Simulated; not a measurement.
# Numerical settings for Rn⁺, part 2 of 2

How sensitive is the result for the radon ion Rn+ to mesh, mixing and thresholds? A default run comes first. 

The radial solver; scalar-relativistic Kohn-Sham, r2SCAN, spin-polarised, spherical densities, finite nucleus; open shells are filled with parallel spins first. In the logs a row gives level, spin channel, occupation and eigenvalue; Etot, Ekin, Encl (electron-nucleus), Eh (Hartree) and Exc are energies, all in hartree; err is the last residual, it the number of iterations.

## 9. Residual threshold 0.01

The run's settings:

```text
Z 86
configuration [Hg] 6p5
relativity scalar-relativistic
functional r2scan,r2scan
spin polarised
nucleus finite rms 5.6915 fm
c 137.035999084
threshold 0.01
max_iterations 87
```

Output:

```text
1s      1   1.0000       -3626.36785240
2s      1   1.0000        -661.86426410
2p      1   3.0000        -561.36163043
3s      1   1.0000        -163.06949306
3p      1   3.0000        -134.53668600
3d      1   5.0000        -107.09513595
4s      1   1.0000         -39.42793140
4p      1   3.0000         -30.04847795
4d      1   5.0000         -19.67774992
4f      1   7.0000          -8.39528766
5s      1   1.0000          -7.88509273
5p      1   3.0000          -5.15072769
5d      1   5.0000          -2.08804384
6s      1   1.0000          -1.16944840
6p      1   3.0000          -0.61286431
1s      2   1.0000       -3626.36648686
2s      2   1.0000        -661.86409608
2p      2   3.0000        -561.36090902
3s      2   1.0000        -163.06906589
3p      2   3.0000        -134.53609830
3d      2   5.0000        -107.09452071
4s      2   1.0000         -39.42674612
4p      2   3.0000         -30.04729106
4d      2   5.0000         -19.67638681
4f      2   7.0000          -8.39374697
5s      2   1.0000          -7.88161089
5p      2   3.0000          -5.14849795
5d      2   5.0000          -2.08373350
6s      2   1.0000          -1.13977571
6p      2   2.0000          -0.58078100
Etot -23549.774285642783
Ekin 26986.99001166741
Encl -59039.24481289966
Eh 8922.269764312234
Exc -419.78924872276514
err 2.2283632555672406e-05
it 10
```

It took 0.32 s on 1 thread of Arm Neoverse N1, shared host; peak memory 0.24 GiB.

Change of E against the default run: -0.0005405 mhartree.

## 10. Mixing 0.2

Input: that of step 9 with these lines changed.

```diff
@@ -7,3 +7,3 @@
 c 137.035999084
-threshold 0.01
+mixing 0.2
 max_iterations 87
```

Output:

```text
1s      1   1.0000       -3626.36786264
2s      1   1.0000        -661.86428194
2p      1   3.0000        -561.36164830
3s      1   1.0000        -163.06951150
3p      1   3.0000        -134.53670422
3d      1   5.0000        -107.09515417
4s      1   1.0000         -39.42794579
4p      1   3.0000         -30.04849202
4d      1   5.0000         -19.67776372
4f      1   7.0000          -8.39530166
5s      1   1.0000          -7.88510437
5p      1   3.0000          -5.15073929
5d      1   5.0000          -2.08805444
6s      1   1.0000          -1.16945486
6p      1   3.0000          -0.61287056
1s      2   1.0000       -3626.36649723
2s      2   1.0000        -661.86411383
2p      2   3.0000        -561.36092686
3s      2   1.0000        -163.06908433
3p      2   3.0000        -134.53611654
3d      2   5.0000        -107.09453891
4s      2   1.0000         -39.42676055
4p      2   3.0000         -30.04730519
4d      2   5.0000         -19.67640068
4f      2   7.0000          -8.39376100
5s      2   1.0000          -7.88162236
5p      2   3.0000          -5.14850943
5d      2   5.0000          -2.08374469
6s      2   1.0000          -1.13978370
6p      2   2.0000          -0.58078717
Etot -23549.77428502251
Ekin 26986.990557131165
Encl -59039.24615524528
Eh 8922.270581591572
Exc -419.789268499968
err 2.943096628711166e-06
it 12
```

It took 0.37 s on 1 thread of Arm Neoverse N1, shared host; peak memory 0.24 GiB.

Change of E against the default run: under 1e-4 mhartree.

## 11. Mixing history 1, mixing 0.2

Input: that of step 10 with these lines changed.

```diff
@@ -7,2 +7,3 @@
 c 137.035999084
+history 1
 mixing 0.2
```

Output:

```text
1s      1   1.0000       -3626.36785610
2s      1   1.0000        -661.86427727
2p      1   3.0000        -561.36164677
3s      1   1.0000        -163.06950714
3p      1   3.0000        -134.53670080
3d      1   5.0000        -107.09515080
4s      1   1.0000         -39.42794335
4p      1   3.0000         -30.04848992
4d      1   5.0000         -19.67776183
4f      1   7.0000          -8.39529987
5s      1   1.0000          -7.88510282
5p      1   3.0000          -5.15073777
5d      1   5.0000          -2.08805268
6s      1   1.0000          -1.16945244
6p      1   3.0000          -0.61286922
1s      2   1.0000       -3626.36649082
2s      2   1.0000        -661.86410904
2p      2   3.0000        -561.36092528
3s      2   1.0000        -163.06907998
3p      2   3.0000        -134.53611313
3d      2   5.0000        -107.09453550
4s      2   1.0000         -39.42675814
4p      2   3.0000         -30.04730316
4d      2   5.0000         -19.67639885
4f      2   7.0000          -8.39375926
5s      2   1.0000          -7.88162059
5p      2   3.0000          -5.14850762
5d      2   5.0000          -2.08374322
6s      2   1.0000          -1.13978368
6p      2   2.0000          -0.58078622
Etot -23549.774282322735
Ekin 26986.990479416338
Encl -59039.24598604922
Eh 8922.270490573486
Exc -419.78926626333435
err 7.257266365085495e-06
it 62
```

Wall time 1.5 s (1 thread of Arm Neoverse N1, shared host); peak memory 0.24 GiB.

Change of E against the default run: +0.00278 mhartree.

## 12. Mixing history 1, mixing 0.5

Input: that of step 11 with these lines changed.

```diff
@@ -8,3 +8,3 @@
 history 1
-mixing 0.2
+mixing 0.5
 max_iterations 87
```

Output:

```text
1s      1   1.0000       -3626.36785700
2s      1   1.0000        -661.86427789
2p      1   3.0000        -561.36164610
3s      1   1.0000        -163.06950795
3p      1   3.0000        -134.53670126
3d      1   5.0000        -107.09515133
4s      1   1.0000         -39.42794356
4p      1   3.0000         -30.04849002
4d      1   5.0000         -19.67776188
4f      1   7.0000          -8.39529988
5s      1   1.0000          -7.88510293
5p      1   3.0000          -5.15073786
5d      1   5.0000          -2.08805275
6s      1   1.0000          -1.16945251
6p      1   3.0000          -0.61286924
1s      2   1.0000       -3626.36649171
2s      2   1.0000        -661.86410967
2p      2   3.0000        -561.36092460
3s      2   1.0000        -163.06908080
3p      2   3.0000        -134.53611358
3d      2   5.0000        -107.09453603
4s      2   1.0000         -39.42675834
4p      2   3.0000         -30.04730325
4d      2   5.0000         -19.67639889
4f      2   7.0000          -8.39375927
5s      2   1.0000          -7.88162070
5p      2   3.0000          -5.14850772
5d      2   5.0000          -2.08374327
6s      2   1.0000          -1.13978363
6p      2   2.0000          -0.58078620
Etot -23549.77428328679
Ekin 26986.990476292616
Encl -59039.24598096803
Eh 8922.270487535054
Exc -419.7892661464311
err 4.606464348750433e-06
it 22
```

Run time: 0.56 s. Hardware: 1 thread of Arm Neoverse N1, shared host; peak memory 0.24 GiB.

Change of E against the default run: +0.001815 mhartree.

## 13. Mixing history 3

Input: that of step 12 with these lines changed.

```diff
@@ -7,4 +7,3 @@
 c 137.035999084
-history 1
-mixing 0.5
+history 3
 max_iterations 87
```

Output:

```text
1s      1   1.0000       -3626.36787692
2s      1   1.0000        -661.86427961
2p      1   3.0000        -561.36164565
3s      1   1.0000        -163.06950477
3p      1   3.0000        -134.53669744
3d      1   5.0000        -107.09514633
4s      1   1.0000         -39.42794527
4p      1   3.0000         -30.04849167
4d      1   5.0000         -19.67776326
4f      1   7.0000          -8.39530058
5s      1   1.0000          -7.88510320
5p      1   3.0000          -5.15073762
5d      1   5.0000          -2.08805228
6s      1   1.0000          -1.16945273
6p      1   3.0000          -0.61286850
1s      2   1.0000       -3626.36651148
2s      2   1.0000        -661.86411153
2p      2   3.0000        -561.36092422
3s      2   1.0000        -163.06907761
3p      2   3.0000        -134.53610976
3d      2   5.0000        -107.09453108
4s      2   1.0000         -39.42676003
4p      2   3.0000         -30.04730484
4d      2   5.0000         -19.67640021
4f      2   7.0000          -8.39375994
5s      2   1.0000          -7.88162126
5p      2   3.0000          -5.14850781
5d      2   5.0000          -2.08374235
6s      2   1.0000          -1.13978127
6p      2   2.0000          -0.58078517
Etot -23549.774287587992
Ekin 26986.990426892247
Encl -59039.245938397566
Eh 8922.270489339586
Exc -419.78926542225906
err 6.123094845508242e-06
it 11
```

Run time: 0.34 s. Hardware: 1 thread of Arm Neoverse N1, shared host; peak memory 0.24 GiB.

Change of E against the default run: -0.002486 mhartree.

## 14. Iteration cap 8

Input: that of step 13 with these lines changed.

```diff
@@ -7,3 +7,2 @@
 c 137.035999084
-history 3
-max_iterations 87
+max_iterations 8
```

Output:

```text
1s      1   1.0000       -3626.36793479
2s      1   1.0000        -661.86436060
2p      1   3.0000        -561.36172375
3s      1   1.0000        -163.06959169
3p      1   3.0000        -134.53678437
3d      1   5.0000        -107.09523948
4s      1   1.0000         -39.42801503
4p      1   3.0000         -30.04856062
4d      1   5.0000         -19.67783271
4f      1   7.0000          -8.39536977
5s      1   1.0000          -7.88515321
5p      1   3.0000          -5.15078040
5d      1   5.0000          -2.08808536
6s      1   1.0000          -1.16946379
6p      1   3.0000          -0.61286862
1s      2   1.0000       -3626.36656883
2s      2   1.0000        -661.86419292
2p      2   3.0000        -561.36100247
3s      2   1.0000        -163.06916449
3p      2   3.0000        -134.53619663
3d      2   5.0000        -107.09462434
4s      2   1.0000         -39.42682965
4p      2   3.0000         -30.04737354
4d      2   5.0000         -19.67646938
4f      2   7.0000          -8.39382892
5s      2   1.0000          -7.88167190
5p      2   3.0000          -5.14855108
5d      2   5.0000          -2.08377343
6s      2   1.0000          -1.13978611
6p      2   2.0000          -0.58078568
Etot -23549.77428607976
Ekin 26986.99541854288
Encl -59039.25825996933
Eh 8922.277998146477
Exc -419.7894427997898
err 0.00016331995282575047
it 8
```

Run time: 0.24 s. Hardware: 1 thread of Arm Neoverse N1, shared host; peak memory 0.24 GiB.

Not converged, so its numbers are not used.

## 15. All runs together

This closing draws on all 2 parts.

```
                     setting  mesh points  iterations  converged  change of E (mhartree)    time
            Default settings         2360          12        yes                       0  0.36 s
     mesh step in ln r 0.012         1573          12        yes               -0.009886  0.25 s
      mesh step in ln r 0.08          236           2         no                       -  0.03 s
      mesh step in ln r 0.02          944          12        yes                 -0.2121  0.16 s
           mesh end (bohr) 8         1987          12        yes                  +0.186  0.34 s
           mesh end (bohr) 1         1727          10         no                       -  0.26 s
      residual threshold 0.1         2360          10        yes              -0.0005405  0.32 s
     residual threshold 0.01         2360          10        yes              -0.0005405  0.32 s
                  mixing 0.2         2360          12        yes                       0  0.37 s
mixing history 1, mixing 0.2         2360          62        yes                +0.00278   1.5 s
mixing history 1, mixing 0.5         2360          22        yes               +0.001815  0.56 s
            mixing history 3         2360          11        yes               -0.002486  0.34 s
             iteration cap 8         2360           8         no                       -  0.24 s
```

A zero stands for a change under the printed digits. No run that converges misses the default energy by more than 1 mhartree. Not converged or rejected: mesh step in ln r 0.08; mesh end (bohr) 1; iteration cap 8. A mesh that ends early acts as a hard wall.
